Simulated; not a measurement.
# AgO: from a guess to a relaxed structure, part 2 of 4

Aim: relax a trial structure of AgO and see where it ends.

DFT PBE, scalar-relativistic, plane waves, PAW.

**4. Coarse relaxation**

input.yaml reads:

```yaml
crystal:
  lattice:
    - [1.61709829, 0.93363214, 7.99294313]
    - [-1.61709829, 0.93363214, 7.99294313]
    - [0.0, -1.86726427, 7.99294313]
  atoms:
    - { symbol: Ag, position: [0.11111111, 0.11111111, 0.11111111] }
    - { symbol: Ag, position: [0.88888889, 0.88888889, 0.88888889] }
    - { symbol: Ag, position: [0.0, 0.0, 0.0] }
    - { symbol: O, position: [0.72222222, 0.72222222, 0.72222222] }
    - { symbol: O, position: [0.5, 0.5, 0.5] }
    - { symbol: O, position: [0.27777778, 0.27777778, 0.27777778] }
basis:
  ecutwfc: 420
kpoints:
  mp_grid: { grid: [6, 6, 6] }
hamiltonian:
  xc: pbe
scf:
  occupations: { method: gaussian, width: 0.1 }
  lower_state_search: "off"
output:
  forces: true
  stress: true
  eigenvalues: true
relax:
  adjacent_minimum: "off"
  f_tol: 0.04
  max_steps: 70
  cell: { stress_tol: 0.4 }
```

Started as:

```console
$ dft run input.yaml --threads 1 --pin off --max-ram 2560MiB --backend cpu --events-out ev --progress --plain --runs-dir out
```

What it wrote:

```text
Warning: RAYON_NUM_THREADS=1 ignored (pool sized by the plan → 1); use --threads N
basis.fft_grid_basis auto: the FFT boxes are laid along the combinations [[1, 0, -1], [0, 1, -1], [0, 0, 1]] of the cell's own vectors, 3.234, 3.234 and 8.208 Å long. The dense box has 24×24×60 points. Along the cell's own vectors, as sized, it would have 60×60×60, 6.25 times as many. Of the 12 symmetry operations that the crystal satisfies within crystal.symmetry.tolerance (time reversal apart; of a slab, those that keep its plane) the dense box along the cell's own vectors carries 12, and the one as laid loses 8 of those. basis.fft_grid_basis: typed keeps the cell's own vectors: state it where this run's energies or levels are differenced outside the engine with another run's, or held beside a run that keeps those vectors.
Engine: dft, aarch64-unknown-linux-gnu
Pseudopotentials: kind: paw
Pseudopotential: Ag, paw, valence charge 19, recommended cutoff 420 eV (normal), Ag.paw
Pseudopotential: O, paw, valence charge 6, recommended cutoff 420 eV (normal), O.paw
Functional definition: PBE
  parameter kappa = 0.804
  parameter beta = 0.06672455060314922
  exchange = pbe_x(kappa = kappa, mu = beta*pi^2/3)
  correlation = pbe_c(beta = beta)
Crystal: 6 atoms, lattice volume = 72.405 Å³
Basis set: ecut = 420 eV, 1437 PW (Γ), FFT grids on a1−a3, a2−a3, a3, exchange–correlation on 48×48×120 points (8 copies of the dense FFT grid, shifted against one another)
Bands: 45, of which v1, the nominal top of the filled ones, is band 38 counted from 1 (37 counted from 0)
Symmetry: 12 space group operations
Space group: R-3m (ITA 166), of the structure as read, at distance tolerance 4.2e-5 Å
k-points: 32 of 216
Non-local potential: Ag, projectors of the file, l = 0: 3, l = 1: 2, l = 2: 2, l = 3: 1
Non-local potential: O, projectors of the file, l = 0: 2, l = 1: 2, l = 2: 1
PAW form: soft (Blöchl's): semilocal exchange-correlation on the pseudo side does not see the compensation charge
PAW one-centre angular grid: Ag, 590 points (default); XC on 64 Gauss nodes
PAW one-centre angular grid: O, 110 points (default); XC on 64 Gauss nodes
Initial density: superposition of atomic densities (neutral atoms: chi_scale 0, normalization atom), corrected by the library's trained network
Initial wavefunctions: pseudopotential atomic-orbital guess
Functional: x = pbe(κ = 0.804, μ = 0.2195149727645171), c = pbe(β = 0.06672455060314922)
SCF iter   1: F=—  HF=-24465.719056 eV  |F-HF|=—  |Δ(HF+E_count)|=         —  Δρ=9.66e-3  dr2=1.18e-1  ethr=1.77e-3  ⟨swp⟩=5.4  Hψ=4666  notcnv=0  defer=35
preconditioner: auto → LDOS  [insulator: Δε(μ)=0.103 eV  Ē_g=11.402 eV  σ=0.100 eV  W_gap=0.52  n_scr=30 (ndim 8)  ℏωp=31.2 eV  f_vac=0.014  D(μ)=3.88/eV (n_scr^D=42)  ε∞_Penn≈8.5  β→1.0]
SCF iter   2: F=—  HF=-24465.712075 eV  |F-HF|=—  |Δ(HF+E_count)|=   6.98e-3  Δρ=2.86e-3  dr2=5.62e-3  ethr=1.57e-4  ⟨swp⟩=1.0  Hψ=1696  notcnv=0  defer=39
SCF iter   3: F=—  HF=-24465.711445 eV  |F-HF|=—  |Δ(HF+E_count)|=   6.31e-4  Δρ=1.18e-3  dr2=1.18e-3  ethr=7.49e-6  ⟨swp⟩=2.1  Hψ=2090  notcnv=0  defer=39
SCF iter   4: F=—  HF=-24465.711272 eV  |F-HF|=—  |Δ(HF+E_count)|=   1.73e-4  Δρ=7.12e-4  dr2=4.08e-4  ethr=1.58e-6  ⟨swp⟩=2.1  Hψ=2080  notcnv=0  defer=39
SCF iter   5: F=—  HF=-24465.711199 eV  |F-HF|=—  |Δ(HF+E_count)|=   7.35e-5  Δρ=2.90e-4  dr2=7.46e-5  ethr=5.44e-7  ⟨swp⟩=2.7  Hψ=2104  notcnv=0  defer=39
SCF iter   6: F=—  HF=-24465.711177 eV  |F-HF|=—  |Δ(HF+E_count)|=   2.17e-5  Δρ=6.65e-5  dr2=4.25e-6  ethr=9.94e-8  ⟨swp⟩=2.2  Hψ=1963  notcnv=0  defer=39
SCF iter   7: F=—  HF=-24465.711177 eV  |F-HF|=—  |Δ(HF+E_count)|=   4.14e-7  Δρ=2.70e-5  dr2=6.03e-7  ethr=5.66e-9  ⟨swp⟩=2.2  Hψ=2147  notcnv=0  defer=39
SCF iter   8: F=-24465.711176 eV  HF=-24465.711176 eV  |F-HF|=6.02e-8  |Δ(HF+E_count)|=   5.87e-8  Δρ=8.40e-6  dr2=6.87e-8  ethr=1.33e-10  ⟨swp⟩=8.2  Hψ=5471  notcnv=0
SCF 1 converged in 8 iterations: F = -24465.711176 eV  dr2 = 6.87e-8
relax step   1: F+E_penalty+E_count = -24465.71117641 eV  Δ(F+E_penalty+E_count) = +0.000e0 eV  max|allowed force component| = 6.558e-1 eV/Å  Δτ_max = 0.0000 Å  P = +11.447 GPa  Ω = 72.405 Å³  (8 SCF iters, dr2 threshold 1.00e-7 eV, accepted)
Crystal: 6 atoms, lattice volume = 77.113 Å³
Basis set: ecut = 420 eV, 1553 PW (Γ), FFT grids on a1−a3, a2−a3, a3, exchange–correlation on 48×48×120 points (8 copies of the dense FFT grid, shifted against one another)
Initial density: handed on by an earlier stage of this run
Initial wavefunctions: those handed on with the density
iter 1 solved again at ethr=6.44e-5 eV; its pass at ethr=3.10e-3 eV (dr2=4.83e-2 eV) is discarded
SCF iter   1: F=—  HF=-24465.943649 eV  |F-HF|=—  |Δ(HF+E_count)|=         —  Δρ=7.78e-3  dr2=4.84e-2  ethr=6.44e-5  ⟨swp⟩=1.1  Hψ=6090  notcnv=0
preconditioner: auto → LDOS  [insulator: Δε(μ)=0.114 eV  Ē_g=10.900 eV  σ=0.100 eV  W_gap=0.56  n_scr=30 (ndim 8)  ℏωp=30.2 eV  f_vac=0.022  D(μ)=4.32/eV (n_scr^D=44)  ε∞_Penn≈8.7  β→1.0]
SCF iter   2: F=—  HF=-24465.939280 eV  |F-HF|=—  |Δ(HF+E_count)|=   4.37e-3  Δρ=3.41e-3  dr2=9.28e-3  ethr=6.44e-5  ⟨swp⟩=2.1  Hψ=2221  notcnv=0
SCF iter   3: F=—  HF=-24465.937609 eV  |F-HF|=—  |Δ(HF+E_count)|=   1.67e-3  Δρ=1.96e-3  dr2=3.63e-3  ethr=1.24e-5  ⟨swp⟩=2.0  Hψ=2226  notcnv=0
SCF iter   4: F=—  HF=-24465.937001 eV  |F-HF|=—  |Δ(HF+E_count)|=   6.08e-4  Δρ=1.16e-3  dr2=1.19e-3  ethr=4.83e-6  ⟨swp⟩=2.4  Hψ=2229  notcnv=0
SCF iter   5: F=—  HF=-24465.936817 eV  |F-HF|=—  |Δ(HF+E_count)|=   1.84e-4  Δρ=4.21e-4  dr2=1.48e-4  ethr=1.59e-6  ⟨swp⟩=2.0  Hψ=1579  notcnv=0
SCF iter   6: F=—  HF=-24465.936747 eV  |F-HF|=—  |Δ(HF+E_count)|=   6.94e-5  Δρ=9.48e-5  dr2=1.06e-5  ethr=1.97e-7  ⟨swp⟩=2.0  Hψ=2029  notcnv=0
SCF iter   7: F=—  HF=-24465.936747 eV  |F-HF|=—  |Δ(HF+E_count)|=   5.98e-7  Δρ=3.42e-5  dr2=1.18e-6  ethr=1.41e-8  ⟨swp⟩=1.3  Hψ=1499  notcnv=0
SCF iter   8: F=-24465.936746 eV  HF=-24465.936746 eV  |F-HF|=9.92e-8  |Δ(HF+E_count)|=   1.42e-7  Δρ=1.20e-5  dr2=1.21e-7  ethr=8.00e-10  ⟨swp⟩=4.4  Hψ=4791  notcnv=0
SCF 2 converged in 8 iterations: F = -24465.936746 eV  dr2 = 1.21e-7
relax step   2: F+E_penalty+E_count = -24465.93674638 eV  Δ(F+E_penalty+E_count) = -2.256e-1 eV  max|allowed force component| = 3.210e-2 eV/Å  Δτ_max = 0.0252 Å  P = +0.278 GPa  Ω = 77.113 Å³  energy of the carried Pulay correction = -1.500e-2 eV  (8 SCF iters, dr2 threshold 6.00e-7 eV, accepted)
iter 1 solved again at ethr=3.34e-6 eV; its pass at ethr=3.10e-3 eV (dr2=2.51e-3 eV) is discarded
SCF iter   1: F=—  HF=-24465.940920 eV  |F-HF|=—  |Δ(HF+E_count)|=         —  Δρ=1.34e-3  dr2=2.49e-3  ethr=3.34e-6  ⟨swp⟩=2.0  Hψ=6199  notcnv=0
preconditioner: auto → LDOS  [insulator: Δε(μ)=0.102 eV  Ē_g=10.886 eV  σ=0.100 eV  W_gap=0.50  n_scr=30 (ndim 8)  ℏωp=30.2 eV  f_vac=0.017  D(μ)=4.33/eV (n_scr^D=44)  ε∞_Penn≈8.7  β→1.0]
SCF iter   2: F=—  HF=-24465.940790 eV  |F-HF|=—  |Δ(HF+E_count)|=   1.30e-4  Δρ=3.84e-4  dr2=8.19e-5  ethr=3.32e-6  ⟨swp⟩=1.0  Hψ=1440  notcnv=0
SCF iter   3: F=—  HF=-24465.940739 eV  |F-HF|=—  |Δ(HF+E_count)|=   5.05e-5  Δρ=1.59e-4  dr2=2.22e-5  ethr=1.09e-7  ⟨swp⟩=2.0  Hψ=2249  notcnv=0
SCF iter   4: F=—  HF=-24465.940735 eV  |F-HF|=—  |Δ(HF+E_count)|=   4.27e-6  Δρ=5.71e-5  dr2=4.63e-6  ethr=2.96e-8  ⟨swp⟩=2.0  Hψ=2149  notcnv=0
SCF iter   5: F=—  HF=-24465.940735 eV  |F-HF|=—  |Δ(HF+E_count)|=   3.92e-7  Δρ=2.83e-5  dr2=7.95e-7  ethr=6.18e-9  ⟨swp⟩=1.0  Hψ=1440  notcnv=0
SCF iter   6: F=-24465.940735 eV  HF=-24465.940735 eV  |F-HF|=8.55e-8  |Δ(HF+E_count)|=   1.16e-7  Δρ=9.93e-6  dr2=9.70e-8  ethr=8.00e-10  ⟨swp⟩=3.5  Hψ=4067  notcnv=0
SCF 3 converged in 6 iterations: F = -24465.940735 eV  dr2 = 9.70e-8
relax step   3: F+E_penalty+E_count = -24465.94073451 eV  Δ(F+E_penalty+E_count) = -3.988e-3 eV  max|allowed force component| = 2.578e-2 eV/Å  Δτ_max = 0.0018 Å  P = +0.036 GPa  Ω = 77.113 Å³  energy of the carried Pulay correction = -1.500e-2 eV  (6 SCF iters, dr2 threshold 6.00e-7 eV, accepted)
Initial wavefunctions: pseudopotential atomic-orbital guess (no wavefunctions were taken with the density)
iter 1 solved again at ethr=1.40e-7 eV; its pass at ethr=3.10e-3 eV (dr2=1.05e-4 eV) is discarded
SCF iter   1: F=—  HF=-24465.964899 eV  |F-HF|=—  |Δ(HF+E_count)|=         —  Δρ=7.49e-4  dr2=6.66e-5  ethr=1.40e-7  ⟨swp⟩=3.0  Hψ=8316  notcnv=0
preconditioner: auto → LDOS  [insulator: Δε(μ)=0.104 eV  Ē_g=10.886 eV  σ=0.100 eV  W_gap=0.52  n_scr=30 (ndim 8)  ℏωp=30.2 eV  f_vac=0.017  D(μ)=4.36/eV (n_scr^D=44)  ε∞_Penn≈8.7  β→1.0]
SCF iter   2: F=—  HF=-24465.965278 eV  |F-HF|=—  |Δ(HF+E_count)|=   3.79e-4  Δρ=2.08e-4  dr2=1.87e-5  ethr=8.88e-8  ⟨swp⟩=2.0  Hψ=2263  notcnv=0
SCF iter   3: F=—  HF=-24465.965270 eV  |F-HF|=—  |Δ(HF+E_count)|=   7.38e-6  Δρ=5.38e-5  dr2=1.64e-6  ethr=2.49e-8  ⟨swp⟩=2.0  Hψ=2253  notcnv=0
SCF iter   4: F=—  HF=-24465.965262 eV  |F-HF|=—  |Δ(HF+E_count)|=   8.80e-6  Δρ=2.52e-5  dr2=4.22e-7  ethr=2.19e-9  ⟨swp⟩=2.1  Hψ=2485  notcnv=0
SCF iter   5: F=—  HF=-24465.965262 eV  |F-HF|=—  |Δ(HF+E_count)|=   3.73e-8  Δρ=1.26e-5  dr2=1.23e-7  ethr=5.62e-10  ⟨swp⟩=2.3  Hψ=2226  notcnv=0
SCF iter   6: F=—  HF=-24465.965262 eV  |F-HF|=—  |Δ(HF+E_count)|=   1.66e-8  Δρ=4.69e-6  dr2=1.94e-8  ethr=1.64e-10  ⟨swp⟩=1.6  Hψ=1726  notcnv=0
SCF iter   7: F=-24465.965262 eV  HF=-24465.965262 eV  |F-HF|=2.78e-9  |Δ(HF+E_count)|=   3.43e-9  Δρ=1.65e-6  dr2=3.18e-9  ethr=5.12e-12  ⟨swp⟩=4.0  Hψ=4723  notcnv=0
SCF 4 converged in 7 iterations: F = -24465.965262 eV  dr2 = 3.18e-9
relax step   4: F+E_penalty+E_count = -24465.96526160 eV  Δ(F+E_penalty+E_count) = -2.453e-2 eV  max|allowed force component| = 2.624e-2 eV/Å  Δτ_max = 0.0000 Å  P = +0.489 GPa  Ω = 77.113 Å³  stress off target by 1.08e0 GPa  SCF on the basis re-selected at this cell (its energy is not comparable with the rows above)  (7 SCF iters)
basis re-selected at this cell: Δ(F+E_penalty+E_count) = -2.453e-2 eV, ΔP = +0.454 GPa vs the last step (what re-selecting the basis moved, of the pressure what is left beyond the Pulay correction that the steps carried, after the strain that the cell walked since its last selection, with what the two solves' SCF thresholds leave and, on support functions, any second-order correction that the steps lacked; it is no measure of the basis error at this ecutwfc). This SCF's stress stands 1.08e0 GPa from its target on what of the cell is left free (relax.cell.stress_tol is 4.00e-1 GPa) and its largest allowed force component is 2.62e-2 eV/Å (relax.f_tol is 4.00e-2 eV/Å): not within both, so this SCF does not close the relaxation
Crystal: 6 atoms, lattice volume = 77.345 Å³
Basis set: ecut = 420 eV, 1529 PW (Γ), FFT grids on a1−a3, a2−a3, a3, exchange–correlation on 48×48×120 points (8 copies of the dense FFT grid, shifted against one another)
iter 1 solved again at ethr=4.18e-5 eV; its pass at ethr=3.10e-3 eV (dr2=3.13e-2 eV) is discarded
SCF iter   1: F=—  HF=-24465.967935 eV  |F-HF|=—  |Δ(HF+E_count)|=         —  Δρ=3.65e-3  dr2=3.14e-2  ethr=4.18e-5  ⟨swp⟩=1.0  Hψ=5772  notcnv=0
preconditioner: auto → LDOS  [metal: Δε(μ)=0.091 eV  Ē_g=10.860 eV  σ=0.100 eV  W_gap=0.45  n_scr=30 (ndim 8)  ℏωp=30.2 eV  f_vac=0.017  D(μ)=4.33/eV (n_scr^D=44)  β→1.0]
SCF iter   2: F=—  HF=-24465.966576 eV  |F-HF|=—  |Δ(HF+E_count)|=   1.36e-3  Δρ=1.10e-3  dr2=9.27e-4  ethr=4.18e-5  ⟨swp⟩=1.0  Hψ=1440  notcnv=0
SCF iter   3: F=—  HF=-24465.966539 eV  |F-HF|=—  |Δ(HF+E_count)|=   3.73e-5  Δρ=4.04e-4  dr2=2.06e-4  ethr=1.24e-6  ⟨swp⟩=2.0  Hψ=2192  notcnv=0
SCF iter   4: F=—  HF=-24465.966499 eV  |F-HF|=—  |Δ(HF+E_count)|=   3.95e-5  Δρ=1.89e-4  dr2=4.18e-5  ethr=2.74e-7  ⟨swp⟩=1.8  Hψ=2018  notcnv=0
SCF iter   5: F=—  HF=-24465.966494 eV  |F-HF|=—  |Δ(HF+E_count)|=   4.67e-6  Δρ=8.96e-5  dr2=6.31e-6  ethr=5.58e-8  ⟨swp⟩=2.7  Hψ=2248  notcnv=0
SCF iter   6: F=—  HF=-24465.966493 eV  |F-HF|=—  |Δ(HF+E_count)|=   1.20e-6  Δρ=2.75e-5  dr2=6.95e-7  ethr=8.41e-9  ⟨swp⟩=2.4  Hψ=2137  notcnv=0
SCF iter   7: F=-24465.966493 eV  HF=-24465.966493 eV  |F-HF|=5.81e-8  |Δ(HF+E_count)|=   9.59e-8  Δρ=8.97e-6  dr2=6.59e-8  ethr=8.00e-10  ⟨swp⟩=3.9  Hψ=4112  notcnv=0
SCF 5 converged in 7 iterations: F = -24465.966493 eV  dr2 = 6.59e-8
relax step   5: F+E_penalty+E_count = -24465.96649313 eV  Δ(F+E_penalty+E_count) = -1.232e-3 eV  max|allowed force component| = 1.263e-2 eV/Å  Δτ_max = 0.0050 Å  P = -0.051 GPa  Ω = 77.345 Å³  energy of the carried Pulay correction = -6.556e-4 eV  (7 SCF iters, dr2 threshold 6.00e-7 eV, accepted)
iter 1 solved again at ethr=1.49e-8 eV; its pass at ethr=3.10e-3 eV (dr2=1.12e-5 eV) is discarded
SCF iter   1: F=—  HF=-24465.967237 eV  |F-HF|=—  |Δ(HF+E_count)|=         —  Δρ=5.18e-5  dr2=2.42e-7  ethr=1.49e-8  ⟨swp⟩=3.3  Hψ=8451  notcnv=0
preconditioner: auto → LDOS  [insulator: Δε(μ)=0.102 eV  Ē_g=10.860 eV  σ=0.100 eV  W_gap=0.51  n_scr=30 (ndim 8)  ℏωp=30.2 eV  f_vac=0.017  D(μ)=4.36/eV (n_scr^D=44)  ε∞_Penn≈8.7  β→1.0]
SCF iter   2: F=—  HF=-24465.967201 eV  |F-HF|=—  |Δ(HF+E_count)|=   3.60e-5  Δρ=1.22e-5  dr2=8.21e-8  ethr=3.23e-10  ⟨swp⟩=2.0  Hψ=2257  notcnv=0
SCF iter   3: F=—  HF=-24465.967201 eV  |F-HF|=—  |Δ(HF+E_count)|=   1.44e-8  Δρ=4.22e-6  dr2=1.78e-8  ethr=1.09e-10  ⟨swp⟩=2.0  Hψ=2087  notcnv=0
SCF iter   4: F=—  HF=-24465.967201 eV  |F-HF|=—  |Δ(HF+E_count)|=   1.32e-9  Δρ=2.65e-6  dr2=6.11e-9  ethr=2.38e-11  ⟨swp⟩=2.0  Hψ=2199  notcnv=0
SCF iter   5: F=-24465.967201 eV  HF=-24465.967201 eV  |F-HF|=1.30e-9  |Δ(HF+E_count)|=   1.14e-9  Δρ=1.25e-6  dr2=1.44e-9  ethr=5.12e-12  ⟨swp⟩=4.4  Hψ=4813  notcnv=0
SCF 6 converged in 5 iterations: F = -24465.967201 eV  dr2 = 1.44e-9
relax step   6: F+E_penalty+E_count = -24465.96720100 eV  Δ(F+E_penalty+E_count) = -7.079e-4 eV  max|allowed force component| = 1.254e-2 eV/Å  Δτ_max = 0.0000 Å  P = -0.046 GPa  Ω = 77.345 Å³  stress off target by 8.49e-2 GPa  SCF on the basis re-selected at this cell (its energy is not comparable with the rows above)  (5 SCF iters)
basis re-selected at this cell: Δ(F+E_penalty+E_count) = -7.079e-4 eV, ΔP = +0.005 GPa vs the last step (what re-selecting the basis moved, of the pressure what is left beyond the Pulay correction that the steps carried, after the strain that the cell walked since its last selection, with what the two solves' SCF thresholds leave and, on support functions, any second-order correction that the steps lacked; it is no measure of the basis error at this ecutwfc). This SCF's stress stands 8.49e-2 GPa from its target on what of the cell is left free (relax.cell.stress_tol is 4.00e-1 GPa) and its largest allowed force component is 1.25e-2 eV/Å (relax.f_tol is 4.00e-2 eV/Å): within both
SCF converged after 5 iterations
Free energy (F): -24465.967201 eV
Harris-Foulkes:  -24465.967201 eV  (|F-HF|=1.30e-9)
Internal energy: -24465.945407 eV  (E = F + TS)
E sigma→0 (E₀):  -24465.956304 eV
Entropy (-TS):   -0.021794 eV (-3.632 meV/atom)
Fermi energy:    12.355701 eV
--- Per-component energies (eV) ---
  E_band       = -844.558260
  E_kinetic    = 2090.548919
  E_local      = -8031.900700  (includes V_loc(G=0)·N_el)
  E_nonlocal   = 391.060953
  E_hartree    = 3510.961337
  E_xc         = -769.263925
  E_vxc        = -978.223714  (∫ρ·V_xc dr)
  E_paw        = -12178.074352  (= ΣΔE_a)
  E_vpaw       = -1337.972643  (= ΣTr[D̂ρ^β])
  E_aug_tail   = 0.008006  (compensation charges beyond the density's cutoff)
  E_ewald      = -9479.285645
  E_smearing   = -0.021794  (= −TS)
  E_closure    = 0.000000  (closes the sum)
  Σ components = -24465.967201   (vs F -24465.967201, Δ=0.00e0)
--- Forces (eV/Å), atoms counted from 1 ---
  atom   1  Ag    -0.00000000     0.00000000     0.01254291
  atom   2  Ag     0.00000000    -0.00000000    -0.01254291
  atom   3  Ag     0.00000000     0.00000000     0.00000000
  atom   4  O     -0.00000000     0.00000000     0.00780100
  atom   5  O      0.00000000    -0.00000000    -0.00000000
  atom   6  O      0.00000000    -0.00000000    -0.00780100
  max |Σ_I F_I| component: 2.89e-19 eV/Å
--- Stress (GPa, compression-positive) ---
       -0.084890      -0.000000       0.000000
       -0.000000      -0.084890       0.000000
        0.000000       0.000000       0.031285
  P = ⅓ Tr σ = -0.0462 GPa (-0.462 kbar)
--- Band table (eV; the first three rows and the last of 32) ---
  k-point 0: bands = ["-78.5641", "-78.5632", "-78.5235", "-42.0811", "-42.0676", "-42.0322", "-42.0322", "-42.0308", "-42.0308", "-42.0101", "-41.9859", "-41.9859", "-5.5682", "-5.1355", "-5.0748", "6.5697", "6.7907", "7.5692", "7.5692", "7.6940", "7.6940", "8.1186", "8.9577", "8.9577", "9.0662", "9.0662", "9.4298", "9.4298", "9.6741", "9.6741", "10.0381", "10.1198", "10.4451", "10.5016", "10.5016", "12.4359", "12.4359", "12.5386", "12.5386", "12.7908", "16.3752", "16.4808", "21.5549", "21.7353", "27.1466"]
  k-point 1: bands = ["-78.5636", "-78.5628", "-78.5230", "-42.0809", "-42.0655", "-42.0400", "-42.0384", "-42.0344", "-42.0326", "-42.0096", "-41.9935", "-41.9879", "-5.4205", "-5.0944", "-5.0143", "6.6900", "6.8660", "7.5533", "7.7662", "7.8103", "7.8678", "7.9831", "8.3038", "8.5351", "8.7889", "9.2015", "9.2119", "9.4381", "9.4650", "9.5881", "10.0273", "10.2312", "10.5618", "10.8310", "11.1964", "11.6478", "11.8431", "12.1688", "12.6798", "14.2750", "17.0426", "17.4808", "21.6397", "22.3055", "24.7105"]
  k-point 2: bands = ["-78.5625", "-78.5619", "-78.5221", "-42.0803", "-42.0620", "-42.0555", "-42.0529", "-42.0387", "-42.0363", "-42.0090", "-42.0086", "-41.9918", "-5.1335", "-4.9766", "-4.9019", "6.7218", "6.9216", "7.0847", "7.3759", "7.3916", "8.0444", "8.1489", "8.2709", "8.6005", "8.6815", "8.8310", "9.4233", "9.5559", "9.6617", "9.6866", "10.2046", "10.4626", "10.5102", "10.9247", "10.9630", "11.0579", "11.7364", "12.5113", "12.8438", "16.4194", "17.8506", "18.6620", "21.5770", "22.0314", "22.3581"]
  k-point 31: bands = ["-78.5640", "-78.5634", "-78.5235", "-42.0900", "-42.0542", "-42.0324", "-42.0324", "-42.0306", "-42.0306", "-42.0146", "-41.9859", "-41.9859", "-5.4800", "-5.3513", "-4.9458", "6.1399", "7.3356", "7.3356", "7.6519", "7.9659", "8.4096", "8.4096", "8.4234", "8.4234", "9.1391", "9.1391", "9.1485", "9.1485", "9.5116", "9.6398", "9.6398", "9.7869", "10.7364", "11.4232", "11.4232", "11.4433", "11.4433", "12.9045", "12.9045", "14.2251", "14.2434", "17.9115", "19.7417", "24.9199", "24.9533"]
--- Relaxed structure (4 steps of the walk, 4 accepted, 2 SCFs on fresh bases) ---
  F+E_penalty+E_count = -24465.96720100 eV   max|allowed force component| = 1.254e-2 eV/Å   (the final SCF, on the basis selected at the relaxed cell)
  cell:  # Å, volume = 77.3447 Å³
    - [1.6194206529656894, 0.9349729516962427, 8.51374241113823]
    - [-1.6194206529656894, 0.9349729516962427, 8.51374241113823]
    - [7.24938095866388e-33, -1.869945898066698, 8.513742411723104]
  atoms:
    - { symbol: Ag, position: [0.1120054158951359, 0.1120054158951359, 0.11200541589513589] }
    - { symbol: Ag, position: [0.8879945841048642, 0.8879945841048642, 0.887994584104864] }
    - { symbol: Ag, position: [-3.4664814146449003e-20, -3.466481414647671e-20, -3.466481431138678e-20] }
    - { symbol: O, position: [0.7231445995582085, 0.7231445995582085, 0.7231445995582084] }
    - { symbol: O, position: [0.5000000000000001, 0.5000000000000001, 0.5] }
    - { symbol: O, position: [0.2768554004417915, 0.2768554004417915, 0.27685540044179147] }
```

Wall time 61 s (1 thread of Arm Neoverse N1, shared host); peak memory 0.38 GiB.

The steps of the relaxation:

```csv
step,E - E(step 1) (eV/cell),largest force component (eV/Å),pressure (GPa),volume (Å³)
1,0.0000,0.6558,11.45,72.41
2,-0.2256,0.0321,0.28,77.11
3,-0.2296,0.0258,0.04,77.11
4,-0.2541,0.0262,0.49,77.11
5,-0.2553,0.0126,-0.05,77.34
6,-0.2560,0.0125,-0.05,77.34
```

Step 1 is the start. Steps 4, 6 each repeat the geometry before them on a plane-wave basis chosen anew, so the energy can jump there without any move.

Lengths and angles in the start's conventional setting:

|  | before | after | change |
| --- | --- | --- | --- |
| a (Å) | 3.234 | 3.239 | +0.1 % |
| b (Å) | 3.234 | 3.239 | +0.1 % |
| c (Å) | 23.979 | 25.541 | +6.5 % |
| volume (Å³/atom) | 12.07 | 12.89 | +6.8 % |
| shortest distance (Å) | 2.294 | 2.334 | +1.7 % |
| space group (0.01 Å) | R-3m | R-3m | same |

Forces and stress were held to the start's 12 operations: a distortion of lower symmetry was not tested.

(Part 2 of 4 ends here.)
